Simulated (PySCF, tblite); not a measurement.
# CHBr₂F: spin-spin couplings, NMR shieldings, relativistic core levels

What do calculations give for the spin-spin couplings, NMR shieldings, relativistic core levels of CHBr₂F (`FC(Br)Br`)?

Programs: tblite 0.8.0 and PySCF 2.14.0, with routines of our own; each step states its level. All values are computed. Atoms count from 0.

1 further run of the same task is left out (for a basis unfit for spin-orbit shieldings).

## Step 1: The system as given

5 atoms, charge 0, multiplicity 1; geometry from: force field or distance geometry start.

## Step 2: Relaxing the molecule with GFN2-xTB

What the job is given:

```
{"job": {"kind": "relax", "xc": "GFN2-xTB", "basis": "xTB"}, "charge": 0, "multiplicity": 1}
F     -0.036400     1.166900    -0.815500
C     -0.012300     0.135900     0.048600
Br     1.667000    -0.842300    -0.140900
Br    -1.570000    -0.982100    -0.193200
H     -0.039700     0.524400     1.083900
```

Started as:

```sh
> OMP_NUM_THREADS=1 python heavy_run.py task.json out
```

The driver reads the jobs from task.json and runs them one after another.

The log of the run:

```text
step      E/eV     max force
  0    -422.44455    0.638
  1    -422.45254    0.229
  2    -422.45475    0.180
  3    -422.45601    0.187
  4    -422.45802    0.118
  5    -422.45851    0.081
  6    -422.45875    0.054
  7    -422.45887    0.042
  8    -422.45895    0.031
  9    -422.45899    0.025
 10    -422.45903    0.026
 11    -422.45906    0.022
 12    -422.45907    0.011
 13    -422.45908    0.002
```

Relaxation path:

```tsv
step	energy from step 0 (eV)	largest force (eV/Å)
0	0.0000	0.6378
1	-0.0080	0.2293
2	-0.0102	0.1804
3	-0.0115	0.1867
4	-0.0135	0.1180
5	-0.0140	0.0807
6	-0.0142	0.0537
7	-0.0143	0.0418
8	-0.0144	0.0309
9	-0.0144	0.0254
10	-0.0145	0.0256
11	-0.0145	0.0218
12	-0.0145	0.0109
13	-0.0145	0.0024
```

Close pairs (by a distance rule), those that changed most:

```tsv
bond	before (Å)	after (Å)	change (Å)
C1–Br3	1.933	1.947	+0.015
F0–C1	1.345	1.331	-0.014
C1–H4	1.106	1.094	-0.012
C1–Br2	1.953	1.947	-0.005
```

The next job starts from the end point, and lists it.

## Step 3: Vibrational analysis with GFN2-xTB

What the job is given:

```
{"job": {"kind": "ir", "xc": "GFN2-xTB", "basis": "xTB"}, "charge": 0, "multiplicity": 1}
F     -0.036294     1.151267    -0.807315
C     -0.006039     0.149391     0.068686
Br     1.648960    -0.851687    -0.156275
Br    -1.557199    -0.994326    -0.209325
H     -0.040806     0.548207     1.087043
```

The log of the run:

```text
mode    cm-1     km/mol
  1     145.9      4.53
  2     261.2     27.93
  3     320.8     11.96
  4     566.6      5.80
  5     573.9      1.25
  6    1073.2    179.24
  7    1125.1    196.80
  8    1218.2     32.58
  9    2933.6      0.67
```

Which atoms move in the most intense modes:

```tsv
cm⁻¹	km/mol	atoms
146	4.5	Br3 44 %, Br2 44 %
261	27.9	F0 71 %, Br2 14 %, Br3 14 %
321	12.0	F0 55 %, C1 21 %, Br3 12 %, Br2 12 %
567	5.8	C1 80 %
574	1.2	C1 85 %
1073	179.2	C1 59 %, F0 40 %
1125	196.8	H4 93 %
1218	32.6	H4 90 %
```

## Step 4: Relaxing the molecule at PBE0-D3(BJ)/def2-SVP

What the job is given:

```
{"job": {"xc": "PBE0", "basis": "def2-SVP", "d3": "d3bj", "grid": 1, "maxiter": 30, "shake": 0.01, "kind": "geom"}, "charge": 0, "multiplicity": 1}
F     -0.015880     1.125710    -0.803130
C     -0.011720     0.144860     0.066530
Br     1.628760    -0.854010    -0.164930
Br    -1.523970    -0.992070    -0.212850
H     -0.043620     0.541530     1.076490
```

The log of the run:

```text
step   0  E = -5285.38097604  max force = 0.015698
step   1  E = -5285.38189357  max force = 0.004257
step   2  E = -5285.38199288  max force = 0.001418
step   3  E = -5285.38200762  max force = 0.000586
step   4  E = -5285.38201073  max force = 0.000191
optimisation converged
```

Wall time 32 s (1 thread of Arm Neoverse N1, shared host); peak memory 0.41 GiB.

Along the way:

```tsv
step	energy from step 0 (eV)	largest force component (eV/Å)
0	0.0000	0.8072
1	-0.0250	0.2189
2	-0.0277	0.0729
3	-0.0281	0.0301
4	-0.0282	0.0098
```

Close pairs (by a distance rule), those that changed most:

```tsv
bond	before (Å)	after (Å)	change (Å)
F0–C1	1.311	1.330	+0.019
C1–Br3	1.912	1.931	+0.018
C1–H4	1.086	1.097	+0.012
C1–Br2	1.935	1.931	-0.004
```

The final coordinates are the input of the step that follows.

```tsv
at the end point	value
point group (found at 0.08 Å tolerance)	Cs
rotational constants (GHz, main isotopes)	5.550, 1.233, 1.031
dipole moment (D)	1.19
```

## Step 5: Spin-spin couplings: PBE0/pcJ-1 Br:dyall-v2z (grid level 1), spin-free

What the job is given:

```
{"job": {"kind": "hj", "xc": "PBE0", "basis": {"default": "pcJ-1", "Br": "dyall-v2z"}, "rel": "sf", "atoms": [2], "grid": 1}, "charge": 0, "multiplicity": 1}
F     -0.096049     1.073449    -1.028479
C     -0.090871     0.096081    -0.126076
Br     1.546420    -0.916615    -0.269629
Br    -1.652714    -1.015269    -0.357991
H     -0.132215     0.509406     0.889342
```

With the program's defaults for keys left out, this is: PBE0/pcJ-1 Br:dyall-v2z indirect spin-spin coupling, X2C without spin-orbit coupling, Gaussian nuclei, gas phase.

The log of the run:

```text
spin-free SCF
final grid: 27616 points
cycle   1  E = -5350.4466713896  dE =  3.022e-01  |g| = 6.673e-01  |ddm| = 2.006e+00
cycle   2  E = -5350.2950609955  dE =  1.516e-01  |g| = 1.091e+00  |ddm| = 1.030e+00
cycle   3  E = -5350.5248847794  dE = -2.298e-01  |g| = 7.225e-02  |ddm| = 6.863e-01
cycle   4  E = -5350.5253116063  dE = -4.268e-04  |g| = 4.832e-02  |ddm| = 6.608e-02
cycle   5  E = -5350.5255818318  dE = -2.702e-04  |g| = 1.122e-02  |ddm| = 3.543e-02
cycle   6  E = -5350.5256046040  dE = -2.277e-05  |g| = 1.423e-03  |ddm| = 9.495e-03
cycle   7  E = -5350.5256049831  dE = -3.790e-07  |g| = 2.992e-04  |ddm| = 1.250e-03
cycle   8  E = -5350.5256049939  dE = -1.084e-08  |g| = 9.690e-05  |ddm| = 2.983e-04
cycle   9  E = -5350.5256049950  dE = -1.131e-09  |g| = 1.472e-05  |ddm| = 8.083e-05
converged SCF energy = -5350.5256049950
two-component SCF
cycle   1  E = -5350.5256049943  dE = -5.351e+03  |FDS-SDF| = 1.472e-05
cycle   2  E = -5350.5256049944  dE = -2.092e-11  |FDS-SDF| = 9.117e-06
converged, E = -5350.5256049944

Indirect spin-spin couplings
  i        j     bonds      J/Hz   K/1e19 T2/J   anisotropy/Hz
  2  79Br   0  19F    2       77.22       27.17      -345.9
  2  79Br   1  13C    1     -210.80     -277.55       242.5
  2  79Br   3  79Br   2      -14.81      -19.50      -273.4
  2  79Br   4   1H    2       27.35        9.06       -30.2
```

Run time: 2.7 min. Hardware: 1 thread of Arm Neoverse N1, shared host; peak memory 0.77 GiB.

## Step 6: NMR shieldings: PBE0/pcJ-1 Br:dyall-v2z (grid level 1), non-relativistic

What the job is given:

```
{"job": {"kind": "hnmr", "xc": "PBE0", "basis": {"default": "pcJ-1", "Br": "dyall-v2z"}, "rel": "nr", "grid": 1}, "charge": 0, "multiplicity": 1}
F     -0.096049     1.073449    -1.028479
C     -0.090871     0.096081    -0.126076
Br     1.546420    -0.916615    -0.269629
Br    -1.652714    -1.015269    -0.357991
H     -0.132215     0.509406     0.889342
```

Method: PBE0/pcJ-1 Br:dyall-v2z GIAO NMR shielding, non-relativistic, Gaussian nuclei, gas phase.

The log of the run:

```text
non-relativistic SCF
final grid: 27616 points
cycle   1  E = -5286.0082868275  dE = -4.233e+01  |g| = 3.162e+00  |ddm| = 2.171e+00
cycle   2  E = -5285.9091860496  dE =  9.910e-02  |g| = 1.516e+00  |ddm| = 9.546e-01
cycle   3  E = -5285.9839330845  dE = -7.475e-02  |g| = 8.933e-01  |ddm| = 1.088e+00
cycle   4  E = -5286.1189539257  dE = -1.350e-01  |g| = 2.619e-01  |ddm| = 6.506e-01
cycle   5  E = -5286.1291391669  dE = -1.019e-02  |g| = 3.123e-02  |ddm| = 1.614e-01
cycle   6  E = -5286.1291947909  dE = -5.562e-05  |g| = 1.659e-02  |ddm| = 2.983e-02
cycle   7  E = -5286.1292494021  dE = -5.461e-05  |g| = 2.283e-03  |ddm| = 1.390e-02
cycle   8  E = -5286.1292503035  dE = -9.013e-07  |g| = 3.460e-04  |ddm| = 1.878e-03
cycle   9  E = -5286.1292503294  dE = -2.599e-08  |g| = 5.186e-05  |ddm| = 3.580e-04
cycle  10  E = -5286.1292503300  dE = -5.311e-10  |g| = 1.374e-05  |ddm| = 6.146e-05
converged SCF energy = -5286.1292503300
check of the scalar solution
cycle   1  E = -5286.1292503299  dE = -5.286e+03  |FDS-SDF| = 1.374e-05
cycle   2  E = -5286.1292503300  dE = -7.276e-11  |FDS-SDF| = 1.186e-05
converged, E = -5286.1292503300

Field gradients (au) and densities at the nuclei (bohr^-3)
atom        Vxx        Vyy        Vzz        centre      nuclear mean
  0 F     -1.4055    -1.6090     3.0145        444.902        444.876
  1 C      0.1337     0.2672    -0.4009        125.318        125.315
  2 Br    -3.8989    -4.1035     8.0024      29275.832      29252.004
  3 Br    -3.8981    -4.1039     8.0020      29275.832      29252.004
  4 H     -0.1277    -0.1362     0.2639          0.477          0.477

Core orbital energies (eV)
atom   shell        mean    spread
  2 Br 1s       -13148.847   0.000
  2 Br 2s        -1704.350   0.000
  2 Br 3s         -239.175   0.000
  2 Br 4s          -22.200   0.000
  2 Br 2p        -1534.808   0.112
  2 Br 3p         -179.407   0.381
  2 Br 3d          -72.930   0.413
  3 Br 1s       -13148.845   0.000
  3 Br 2s        -1704.349   0.000
  3 Br 3s         -239.173   0.000
  3 Br 4s          -22.198   0.000
  3 Br 2p        -1534.806   0.112
  3 Br 3p         -179.405   0.381
  3 Br 3d          -72.928   0.413

Shielding tensors (ppm)
atom      isotropic    diamagn.    paramagn.     s11        s22        s33       span
  0 F       266.82      471.03     -204.21     152.05     309.26     339.15     187.09
  1 C        60.88      238.77     -177.89      16.65      72.14      93.84      77.20
  2 Br     1707.03     3121.14    -1414.10     861.21    1418.43    2841.45    1980.24
  3 Br     1706.35     3121.02    -1414.67     859.97    1417.34    2841.74    1981.77
  4 H        23.58       25.97       -2.40      19.07      24.00      27.66       8.59
```

Wall time 56 s (1 thread of Arm Neoverse N1, shared host); peak memory 1 GiB.

## Step 7: Relativistic core levels: PBE00/pcJ-1 Br:dyall-v2z (PBE00; level_shift 2.0; max_cycle 80), spin–orbit

What the job is given:

```
{"job": {"kind": "hxps", "xc": "PBE00", "basis": {"default": "pcJ-1", "Br": "dyall-v2z"}, "rel": "so", "holes": [[2, "3d"]], "scf": {"level_shift": 2.0, "max_cycle": 80}}, "charge": 0, "multiplicity": 1}
F     -0.096049     1.073449    -1.028479
C     -0.090871     0.096081    -0.126076
Br     1.546420    -0.916615    -0.269629
Br    -1.652714    -1.015269    -0.357991
H     -0.132215     0.509406     0.889342
```

Method: PBE00/pcJ-1 Br:dyall-v2z.

The log of the run:

```text
KeyError: "LibXCFunctional: name 'PBE00' not found."
```

Hardware: 1 thread of Arm Neoverse N1, shared host.

Diagnosis: No functional is called PBE00: the name is misspelt. Cure: type the name correctly.

(Continued in part 2 of 2.)
